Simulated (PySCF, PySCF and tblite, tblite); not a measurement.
**C8H8O: conformers and averaged spectra**

Which conformers does C8H8O (`C#CC1=C(C(=C)C)[C@H]1O`) populate, and what do their averaged NMR parameters look like?

Programs: PySCF 2.14.0 with density-fitted response routines of our own, and tblite 0.8.0. All values are computed, except where a source is named. Atoms count from 0 throughout.

### Step 1. The starting structure

17 atoms, charge 0, multiplicity 1; geometry from: MMFF94s geometry.

Bonds of the start (Å): C0–C1 1.20, C0–H9 1.06, C1–C2 1.42, C2–C3 1.33, C2–C7 1.45, C3–C4 1.42, C3–C7 1.45, C4–C5 1.34, C4–C6 1.51, C5–H10 1.09, C5–H11 1.08, C6–H12 1.08, C6–H13 1.09, C6–H14 1.10, C7–H15 1.09, C7–O8 1.45, O8–H16 0.98.

### Step 2. GFN2-xTB relaxation, conformer 1

Job settings and geometry (Å):

```
{"job": {"xc": "GFN2-xTB", "basis": "xTB", "kind": "relax"}, "charge": 0, "multiplicity": 1}
C      2.438900     1.529600    -1.189700
C      1.910700     0.973000    -0.271900
C      1.342600     0.304700     0.840000
C      0.080900    -0.110000     0.931700
C     -1.108400    -0.032300     0.158400
C     -2.100400    -0.920000     0.342500
C     -1.258700     1.101000    -0.832700
C      1.112100    -1.121400     1.007600
O      1.336100    -2.096100    -0.045700
H      2.887600     2.032400    -2.003300
H     -2.010400    -1.726900     1.067400
H     -3.027000    -0.872400    -0.214800
H     -0.603800     0.957500    -1.679900
H     -2.278900     1.164300    -1.217200
H     -1.033700     2.068700    -0.356200
H      1.317800    -1.480000     2.018700
H      0.987400    -1.760200    -0.892200
```

Run with:

```
> OMP_NUM_THREADS=1 python ens_run.py task.json out
```

The driver reads the study from task.json and runs its stages one after another.

The log of the run:

```text
step      E/eV     max force
  0    -681.65419    4.031
  1    -681.81640    4.583
  2    -681.98951    3.517
  3    -682.11810    3.190
  4    -682.24833    0.962
  5    -682.35080    0.563
  6    -682.37622    0.442
  7    -682.40070    0.292
  8    -682.41829    0.298
  9    -682.43260    0.336
 10    -682.44687    0.387
 11    -682.46810    0.409
 12    -682.49580    0.531
 13    -682.52263    0.505
 14    -682.54942    0.359
 15    -682.58083    0.445
 16    -682.62044    0.596
 17    -682.66186    0.620
 18    -682.69879    0.418
 19    -682.73066    0.525
 20    -682.76038    0.828
 21    -682.78003    1.330
 22    -682.80863    0.440
 23    -682.82317    0.404
 24    -682.83454    0.297
 25    -682.84372    0.285
 26    -682.85372    0.239
 27    -682.85975    0.289
 28    -682.86426    0.207
 29    -682.86930    0.201
 30    -682.87403    0.171
 31    -682.87737    0.105
 32    -682.87931    0.105
 33    -682.88081    0.089
 34    -682.88210    0.089
 35    -682.88342    0.118
 36    -682.88493    0.119
 37    -682.88664    0.100
 38    -682.88818    0.091
 39    -682.88942    0.088
 40    -682.89052    0.107
 41    -682.89152    0.086
 42    -682.89240    0.070
 43    -682.89313    0.054
 44    -682.89376    0.062
 45    -682.89435    0.066
 46    -682.89502    0.077
 47    -682.89584    0.090
 48    -682.89682    0.081
 49    -682.89785    0.082
 50    -682.89882    0.112
 51    -682.89976    0.139
 52    -682.90078    0.149
 53    -682.90185    0.164
 54    -682.90290    0.136
 55    -682.90386    0.098
 56    -682.90476    0.080
 57    -682.90568    0.075
 58    -682.90663    0.073
 59    -682.90757    0.099
 60    -682.90843    0.105
 61    -682.90916    0.083
 62    -682.90965    0.044
 63    -682.90996    0.040
 64    -682.91023    0.048
 65    -682.91056    0.059
 66    -682.91094    0.100
 67    -682.91129    0.040
 68    -682.91159    0.049
 69    -682.91191    0.046
 70    -682.91236    0.061
 71    -682.91277    0.083
 72    -682.91306    0.048
 73    -682.91319    0.031
 74    -682.91319    0.031
 75    -682.91324    0.024
 76    -682.91339    0.024
 77    -682.91342    0.041
 78    -682.91345    0.039
 79    -682.91348    0.015
 80    -682.91350    0.016
 81    -682.91352    0.018
 82    -682.91355    0.015
 83    -682.91356    0.012
 84    -682.91358    0.013
 85    -682.91360    0.010
 86    -682.91361    0.009
 87    -682.91362    0.007
 88    -682.91363    0.011
 89    -682.91364    0.012
 90    -682.91365    0.008
 91    -682.91365    0.006
 92    -682.91366    0.007
 93    -682.91367    0.010
 94    -682.91368    0.009
 95    -682.91368    0.006
 96    -682.91369    0.005
 97    -682.91369    0.005
 98    -682.91370    0.006
 99    -682.91370    0.005
100    -682.91370    0.005
101    -682.91371    0.004
102    -682.91371    0.006
103    -682.91372    0.008
104    -682.91373    0.008
105    -682.91373    0.005
106    -682.91374    0.005
107    -682.91374    0.006
108    -682.91374    0.005
109    -682.91375    0.005
110    -682.91375    0.006
111    -682.91376    0.006
112    -682.91376    0.006
113    -682.91377    0.006
114    -682.91378    0.006
115    -682.91378    0.008
116    -682.91379    0.007
117    -682.91379    0.007
118    -682.91380    0.005
119    -682.91380    0.005
120    -682.91381    0.008
121    -682.91382    0.010
122    -682.91383    0.009
123    -682.91384    0.008
124    -682.91385    0.009
125    -682.91386    0.011
126    -682.91387    0.009
127    -682.91388    0.007
128    -682.91389    0.006
129    -682.91389    0.005
130    -682.91390    0.006
131    -682.91390    0.005
132    -682.91390    0.006
133    -682.91391    0.005
134    -682.91391    0.005
135    -682.91392    0.005
136    -682.91392    0.004
137    -682.91393    0.005
138    -682.91393    0.006
139    -682.91394    0.008
140    -682.91395    0.012
141    -682.91395    0.033
142    -682.91396    0.007
143    -682.91397    0.009
144    -682.91397    0.010
145    -682.91398    0.005
146    -682.91398    0.004
147    -682.91398    0.005
148    -682.91398    0.002
```

Wall time 0.94 s (1 thread of Arm Neoverse V1, shared host).

Gain 1.260 eV; displacement 0.57 Å root mean square.

**GFN2-xTB relaxation, conformer 2**

Job settings and geometry (Å):

```
{"job": {"xc": "GFN2-xTB", "basis": "xTB", "kind": "relax"}, "charge": 0, "multiplicity": 1}
C      2.100800     1.994400    -1.222200
C      1.668500     0.883800    -1.104200
C      1.197300    -0.440300    -0.947600
C      0.009100    -0.762100    -0.439800
C     -1.079800     0.041000     0.034600
C     -1.859900     0.703200    -0.849100
C     -1.341300     0.083000     1.502100
C      1.188900    -1.254800     0.254400
O      1.557600    -2.658300     0.239800
H      2.457900     2.988500    -1.330000
H     -1.677000     0.660900    -1.918600
H     -2.696400     1.306300    -0.513700
H     -1.483300    -0.931400     1.910900
H     -0.504200     0.552000     2.033200
H     -2.250600     0.657400     1.746700
H      1.458500    -0.723500     1.166000
H      1.247000    -3.087800    -0.572400
```

The log of the run:

```text
step      E/eV     max force
  0    -681.45313    3.485
  1    -681.61594    3.956
  2    -681.74279    3.296
  3    -681.83576    2.472
  4    -681.93473    0.866
  5    -682.05405    0.720
  6    -682.09542    0.637
  7    -682.12769    0.420
  8    -682.15715    0.362
  9    -682.17802    0.370
 10    -682.19145    0.358
 11    -682.20777    0.315
 12    -682.23204    0.369
 13    -682.25609    0.421
 14    -682.28232    0.397
 15    -682.31272    0.563
 16    -682.35294    0.625
 17    -682.39913    0.681
 18    -682.44395    0.534
 19    -682.48673    0.608
 20    -682.52823    0.756
 21    -682.54017    2.112
 22    -682.59827    0.574
 23    -682.62228    0.499
 24    -682.65558    0.325
 25    -682.66520    0.300
 26    -682.68187    0.276
 27    -682.68942    0.220
 28    -682.69652    0.228
 29    -682.70430    0.320
 30    -682.71180    0.295
 31    -682.71962    0.182
 32    -682.72813    0.186
 33    -682.73438    0.226
 34    -682.74091    0.230
 35    -682.74652    0.177
 36    -682.75218    0.227
 37    -682.75703    0.195
 38    -682.76143    0.162
 39    -682.76537    0.185
 40    -682.76945    0.166
 41    -682.77211    0.119
 42    -682.77410    0.110
 43    -682.77560    0.092
 44    -682.77705    0.107
 45    -682.77830    0.086
 46    -682.77942    0.084
 47    -682.78048    0.091
 48    -682.78159    0.085
 49    -682.78268    0.107
 50    -682.78380    0.071
 51    -682.78510    0.086
 52    -682.78693    0.130
 53    -682.78927    0.143
 54    -682.79185    0.140
 55    -682.79431    0.126
 56    -682.79692    0.122
 57    -682.79954    0.147
 58    -682.80166    0.138
 59    -682.80301    0.112
 60    -682.80403    0.076
 61    -682.80533    0.089
 62    -682.80739    0.134
 63    -682.81033    0.163
 64    -682.81401    0.282
 65    -682.81777    0.168
 66    -682.82173    0.127
 67    -682.82412    0.144
 68    -682.82636    0.145
 69    -682.82843    0.115
 70    -682.83138    0.147
 71    -682.83507    0.175
 72    -682.83793    0.148
 73    -682.83939    0.229
 74    -682.84169    0.137
 75    -682.84320    0.079
 76    -682.84463    0.073
 77    -682.84575    0.072
 78    -682.84628    0.064
 79    -682.84696    0.069
 80    -682.84777    0.073
 81    -682.84847    0.064
 82    -682.84909    0.064
 83    -682.84962    0.071
 84    -682.85019    0.071
 85    -682.85088    0.083
 86    -682.85171    0.070
 87    -682.85263    0.092
 88    -682.85364    0.098
 89    -682.85490    0.158
 90    -682.85659    0.190
 91    -682.85846    0.141
 92    -682.85993    0.088
 93    -682.86107    0.092
 94    -682.86228    0.145
 95    -682.86417    0.183
 96    -682.86711    0.188
 97    -682.87036    0.172
 98    -682.87292    0.233
 99    -682.87616    0.154
100    -682.87923    0.118
101    -682.88148    0.113
102    -682.88291    0.126
103    -682.88431    0.078
104    -682.88516    0.091
105    -682.88561    0.058
106    -682.88617    0.059
107    -682.88665    0.048
108    -682.88706    0.054
109    -682.88747    0.052
110    -682.88790    0.046
111    -682.88834    0.046
112    -682.88878    0.057
113    -682.88915    0.050
114    -682.88943    0.043
115    -682.88969    0.033
116    -682.88969    0.033
117    -682.88980    0.035
118    -682.88993    0.127
119    -682.89006    0.090
120    -682.89016    0.047
121    -682.89028    0.027
122    -682.89034    0.028
123    -682.89041    0.020
124    -682.89049    0.021
125    -682.89056    0.023
126    -682.89066    0.028
127    -682.89076    0.028
128    -682.89088    0.028
129    -682.89100    0.027
130    -682.89115    0.035
131    -682.89135    0.047
132    -682.89159    0.056
133    -682.89182    0.049
134    -682.89199    0.035
135    -682.89212    0.037
136    -682.89226    0.032
137    -682.89240    0.037
138    -682.89251    0.031
139    -682.89257    0.018
140    -682.89262    0.018
141    -682.89267    0.019
142    -682.89272    0.025
143    -682.89278    0.023
144    -682.89284    0.022
145    -682.89291    0.024
146    -682.89299    0.023
147    -682.89306    0.021
148    -682.89312    0.019
149    -682.89316    0.016
150    -682.89321    0.014
151    -682.89326    0.020
152    -682.89333    0.026
153    -682.89341    0.029
154    -682.89352    0.031
155    -682.89364    0.030
156    -682.89376    0.028
157    -682.89386    0.016
158    -682.89393    0.016
159    -682.89399    0.019
160    -682.89405    0.018
161    -682.89411    0.019
162    -682.89417    0.019
163    -682.89424    0.021
164    -682.89432    0.022
165    -682.89442    0.022
166    -682.89452    0.022
167    -682.89458    0.019
168    -682.89464    0.018
169    -682.89471    0.018
170    -682.89478    0.020
171    -682.89486    0.027
172    -682.89492    0.022
173    -682.89498    0.015
174    -682.89503    0.017
175    -682.89509    0.021
176    -682.89516    0.021
177    -682.89525    0.022
178    -682.89532    0.021
179    -682.89536    0.019
180    -682.89540    0.013
181    -682.89542    0.011
182    -682.89545    0.021
183    -682.89546    0.049
184    -682.89548    0.011
185    -682.89549    0.013
186    -682.89551    0.013
187    -682.89552    0.008
188    -682.89553    0.009
189    -682.89553    0.009
190    -682.89554    0.007
191    -682.89555    0.005
192    -682.89555    0.007
193    -682.89556    0.007
194    -682.89556    0.006
195    -682.89557    0.006
196    -682.89557    0.005
197    -682.89557    0.005
198    -682.89558    0.004
```

Run time: 1.3 s. Hardware: 1 thread of Arm Neoverse V1, shared host.

The energy fell by 1.442 eV, and the atoms moved 1.00 Å (root mean square).

(Part 1 of 4 ends here.)
